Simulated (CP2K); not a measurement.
# C2H5BrSi (SMILES C=C[SiH2]Br): GFN1-xTB

What is the energy change on altering one bond length of C2H5BrSi at GFN1-xTB? 

Program for the calculation: CP2K 2026.2.

1 further run of the same task is left out (set aside as unsound or not needed).

### 1 The structure to begin with

The species is C2H5BrSi (9 atoms), meant as a singlet with charge 0. As SMILES, `C=C[SiH2]Br`. The shape is that of a PBE0-D4/def2-TZVP optimisation. This is one conformer, not always the lowest.

Bond lengths: C1–C2 1.330 Å, C2–Si3 1.848 Å, Si3–Br4 2.229 Å, C1–H5 1.087 Å, C1–H6 1.086 Å, C2–H7 1.088 Å, Si3–H8 1.482 Å, Si3–H9 1.482 Å. Some angles: C1–C2–Si3 121.7°, C2–Si3–Br4 110.1°, C1–C2–H7 119.0°, Si3–C2–H7 119.3°, C2–C1–H5 121.7°, C2–C1–H6 122.2°, C2–Si3–H8 112.1°, C2–Si3–H9 109.5°, Br4–Si3–H8 106.2°, Br4–Si3–H9 108.1°.

### 2 Energy and gradient at GFN1-xTB

Input file qs.inp:

```
&GLOBAL
  PROJECT_NAME qs
  RUN_TYPE ENERGY_FORCE
  PRINT_LEVEL MEDIUM
&END GLOBAL

&FORCE_EVAL
  METHOD QUICKSTEP
  &DFT
    CHARGE 0
    MULTIPLICITY 1
    &QS
      METHOD XTB
      EPS_DEFAULT 1.0E-10
      &XTB
        GFN_TYPE 1
        CHECK_ATOMIC_CHARGES F
      &END XTB
    &END QS
    &POISSON
      PERIODIC NONE
      POISSON_SOLVER ANALYTIC
    &END POISSON
    &SCF
      SCF_GUESS ATOMIC
      EPS_SCF 1.0E-07
      MAX_SCF 80
      ADDED_MOS 4
      &DIAGONALIZATION
        ALGORITHM STANDARD
      &END DIAGONALIZATION
      &MIXING
        METHOD BROYDEN_MIXING
        ALPHA 0.3
        NBUFFER 8
      &END MIXING
      &SMEAR ON
        METHOD FERMI_DIRAC
        ELECTRONIC_TEMPERATURE [K] 300
      &END SMEAR
    &END SCF
    &PRINT
      &MOMENTS
        PERIODIC F
        REFERENCE COM
        MAX_MOMENT 1
      &END MOMENTS
      &MO ON
        ENERGIES T
        OCCUPATION_NUMBERS T
        NDIGITS 6
        &EACH
          QS_SCF 0
        &END EACH
        ADD_LAST NUMERIC
      &END MO
      &HIRSHFELD OFF
      &END HIRSHFELD
    &END PRINT
  &END DFT
  &SUBSYS
    &CELL
      ABC [angstrom] 10.7 13.2 10.5
      PERIODIC NONE
    &END CELL
    &COORD
      C     -0.405800     1.503800    -0.203200
      C      0.453600     0.497400    -0.339700
      Si     0.141700    -1.157500     0.421400
      Br    -0.025700    -2.710900    -1.167900
      H     -1.333400     1.391900     0.351400
      H     -0.224600     2.482300    -0.638800
      H      1.365200     0.657100    -0.912000
      H      1.255000    -1.586100     1.301400
      H     -1.137400    -1.124500     1.170100
    &END COORD
    &TOPOLOGY
      &CENTER_COORDINATES
      &END CENTER_COORDINATES
    &END TOPOLOGY
  &END SUBSYS
  &PRINT
    &FORCES ON
    &END FORCES
  &END PRINT
&END FORCE_EVAL
```

The run is started by

```console
$ OMP_NUM_THREADS=1 cp2k.psmp -i qs.inp -o qs.out
```

Output:

```text
CP2K| version string:                                       CP2K version 2026.2
 CP2K| Input file name                                                    qs.inp

 GLOBAL| Basis set file name                                           BASIS_SET
 GLOBAL| Potential file name                                           POTENTIAL
 GLOBAL| Coordinate file name                                      __STD_INPUT__
 GLOBAL| Method name                                                        CP2K
 GLOBAL| Project name                                                         qs
 GLOBAL| Run type                                                   ENERGY_FORCE
 GLOBAL| FFT library                                                       FFTW3
 GLOBAL| Diagonalization library                                       ScaLAPACK
 GLOBAL| Global print level                                               MEDIUM
 GLOBAL| Total number of message passing processes                             1
 GLOBAL| Number of threads for this process                                    1
 GLOBAL| CPU model name                                                  UNKNOWN

 CELL| Volume [angstrom^3]:                                          1483.020000
 CELL| Vector a [angstrom]:      10.700     0.000     0.000   |a| =    10.700000
 CELL| Vector b [angstrom]:       0.000    13.200     0.000   |b| =    13.200000
 CELL| Vector c [angstrom]:       0.000     0.000    10.500   |c| =    10.500000
 CELL| Angle (b,c), alpha [degree]:                                    90.000000
 CELL| Angle (a,c), beta  [degree]:                                    90.000000
 CELL| Angle (a,b), gamma [degree]:                                    90.000000
 CELL| Numerically orthorhombic:                                             YES
 CELL| Periodicity                                                          NONE

 GENERATE|  Preliminary Number of Bonds generated:                             0
 GENERATE|  Achieved consistency in connectivity generation.

 xTB| Parameter file                                             xTB1_parameters
 xTB| Basis expansion STO-NG                                                   6
 xTB| Basis expansion STO-NG for Hydrogen                                      4
 xTB| Repulsive pair potential accuracy                               0.1000E-09
 xTB| Repulsive enhancement factor                                      0.000000
 xTB| Halogen interaction potential                                            T
 xTB| Halogen interaction potential cutoff radius                         20.000
 xTB| Nonbonded interactions                                                   F
 xTB| vdW potential type:                                              DFTD3(BJ)
 xTB| D3 Dispersion: Parameter                                         dftd3.dat
 xTB| Huckel constants ks kp kd                        1.850     2.250     2.000
 xTB| Huckel constants ksp k2sh                                  2.080     2.850
 xTB| Mataga-Nishimoto exponent                                            2.000
 xTB| Repulsion potential exponent                                         1.500
 xTB| Coordination number scaling kcn(s) kcn(p) kc     0.006    -0.003    -0.005
 xTB| Electronegativity scaling                                           -0.007
 xTB| Halogen potential scaling kxr kx2                          1.300     0.440
 xTB| SCC mixer:                                                       AUTO
 xTB| tblite accuracy:                                                 1.000E+00
 xTB| tblite SCC mixer damping:                                            0.400
 xTB| tblite SCC mixer iterations:                                           250
 xTB| tblite SCC mixer memory:                                               250
 xTB| tblite SCC mixer solver:                                         GVD
 xTB| tblite SCC mixer omega0:                                         1.000E-02
 xTB| tblite SCC mixer min weight:                                     1.000E+00
 xTB| tblite SCC mixer max weight:                                     1.000E+05
 xTB| tblite SCC mixer weight factor:                                  1.000E-02

 vdW POTENTIAL|                                                   Pair Potential
 vdW POTENTIAL|          DFT-D3 (Version 3.1)
 vdW POTENTIAL|          Potential Form: S. Grimme et al, JCP 132: 154104 (2010)
 vdW POTENTIAL|          BJ Damping: S. Grimme et al, JCC 32: 1456 (2011)
 vdW POTENTIAL|          Cutoff Radius [Bohr]:                             15.00
 vdW POTENTIAL|          s6 Scaling Factor:                               1.0000
 vdW POTENTIAL|          a1 Damping Factor:                               0.6300
 vdW POTENTIAL|          s8 Scaling Factor:                               2.4000
 vdW POTENTIAL|          a2 Damping Factor:                               5.0000
 vdW POTENTIAL|          Cutoff for CN calculation:                   0.1000E-05

 ATOMIC KIND INFORMATION

  1. Atomic kind: C                                     Number of atoms:       2

     Orbital Basis Set                                             Carbon_STO-6G

       Number of orbital shell sets:                                           2
       Number of orbital shells:                                               2
       Number of primitive Cartesian functions:                               12
       Number of Cartesian basis functions:                                    4
       Number of spherical basis functions:                                    4
       Norm type:                                                              2

[... 121 lines left out ...]
  Step     Update method      Time    Convergence         Total energy    Change
[... 45 lines left out ...]
  *** SCF run converged in    43 steps ***

  Core Hamiltonian energy:                                    -12.82853363166919
  Repulsive potential energy:                                   0.14592673105394
  Electronic energy:                                            0.00166472339140
  DFTB3 3rd order energy:                                       0.00080594370432
  Dispersion energy:                                           -0.00329194764350
  Correction for halogen bonding:                               0.00000000000000
  Electronic entropic energy:                                  -0.00000000000000
  Fermi energy:                                                -0.30321362727578

  Total energy:                                               -12.68342818116304
  Total energy (extrapolated to T->0):                        -12.68342818116304

 MULLIKEN POPULATION ANALYSIS

  # Atom   Element   Kind        Atomic population                    Net charge
       1     C          1                 4.023311                     -0.023311
       2     C          1                 4.110951                     -0.110951
       3     Si         2                 3.743006                      0.256994
[... 5 lines of this table left out ...]
       9     H          4                 1.073380                     -0.073380
 # Total charge                          24.000000                      0.000000

 TB_DIPOLE| Dipole type                                             non-periodic
 TB_DIPOLE| Ref. Point [Bohr]      10.11341841       9.60990258       8.59913957
 TB_DIPOLE| Moment [a.u.]          -0.00498670       0.23939133       0.02452291
 TB_DIPOLE| Moment [Debye]         -0.01267492       0.60847201       0.06233102
 TB_DIPOLE| Derivative [a.u.]       0.00000000       0.00000000       0.00000000

 MO| EIGENVALUES AND OCCUPATION NUMBERS
 MO|
 MO|  Index      Eigenvalue [a.u.]        Eigenvalue [eV]             Occupation
 MO|      1              -0.713853             -19.424916               2.000000
 MO|      2              -0.642700             -17.488767               2.000000
 MO|      3              -0.610945             -16.624665               2.000000
[... 12 lines of this table left out ...]
 MO|     16              -0.159653              -4.344383               0.000000
 MO| Sum:                                                              24.000000
 MO| E(Fermi):           -0.303214 a.u.         -8.250862 eV
 MO| Band gap:            0.163609 a.u.          4.452026 eV

 ENERGY| Total FORCE_EVAL ( QS ) energy [hartree]            -12.683428179682945

 FORCES| Atomic forces [hartree/bohr]
 FORCES|   Atom     x               y               z               |f|
 FORCES|      1 -2.52400646E-03  9.43001834E-03 -1.98032535E-03   9.96080032E-03
 FORCES|      2  4.03067949E-03 -3.64480099E-03  1.23692558E-03   5.57323391E-03
 FORCES|      3 -3.03693817E-03 -1.42257642E-02  1.66746959E-02   2.21278296E-02
[... 6 lines of this table left out ...]
 FORCES| Sum    -3.64291930E-16  1.74448130E-16 -1.58727198E-16
 FORCES| Total atomic force                                       4.33975902E-16

 MEMORY| Estimated peak process memory [MiB]                                 152

 -------------------------------------------------------------------------------
 ----                             MULTIGRID INFO                            ----
 -------------------------------------------------------------------------------
 total grid count     :          4160              cutoff [a.u.]            1.00

 -------------------------------------------------------------------------------
 -                                                                             -
 -                                T I M I N G                                  -
 -                                                                             -
 -------------------------------------------------------------------------------
 SUBROUTINE                       CALLS  ASD         SELF TIME        TOTAL TIME
                                MAXIMUM       AVERAGE  MAXIMUM  AVERAGE  MAXIMUM
 CP2K                                 1  1.0    0.004    0.004    0.154    0.154
 qs_init_subsys                       1  2.0    0.002    0.002    0.078    0.078
 qs_forces                            1  2.0    0.000    0.000    0.071    0.071
 qs_energies                          1  3.0    0.000    0.000    0.069    0.069
 qs_dispersion_pairpot_init           1  3.0    0.068    0.068    0.068    0.068
 scf_env_do_scf                       1  4.0    0.000    0.000    0.064    0.064
 scf_env_do_scf_inner_loop           43  5.0    0.003    0.003    0.064    0.064
 qs_scf_new_mos                      43  6.0    0.000    0.000    0.047    0.047
 cp_dbcsr_plus_fm_fm_t               45  8.0    0.000    0.000    0.029    0.029
 calculate_dm_sparse                 44  7.0    0.000    0.000    0.028    0.028
 dbcsr_multiply_generic              45  9.0    0.001    0.001    0.021    0.021
 eigensolver                         44  7.0    0.003    0.003    0.013    0.013
 make_m2s                            90 10.0    0.001    0.001    0.011    0.011
 qs_ks_update_qs_env                 43  6.0    0.000    0.000    0.010    0.010
 cp_fm_syevd                         44  8.0    0.009    0.009    0.009    0.009
 -------------------------------------------------------------------------------

 -------------------------------------------------------------------------------
```

Run time: 0.4 s. Hardware: 1 thread of Arm Neoverse V1, shared host.

(Part 1 of 2 ends here.)
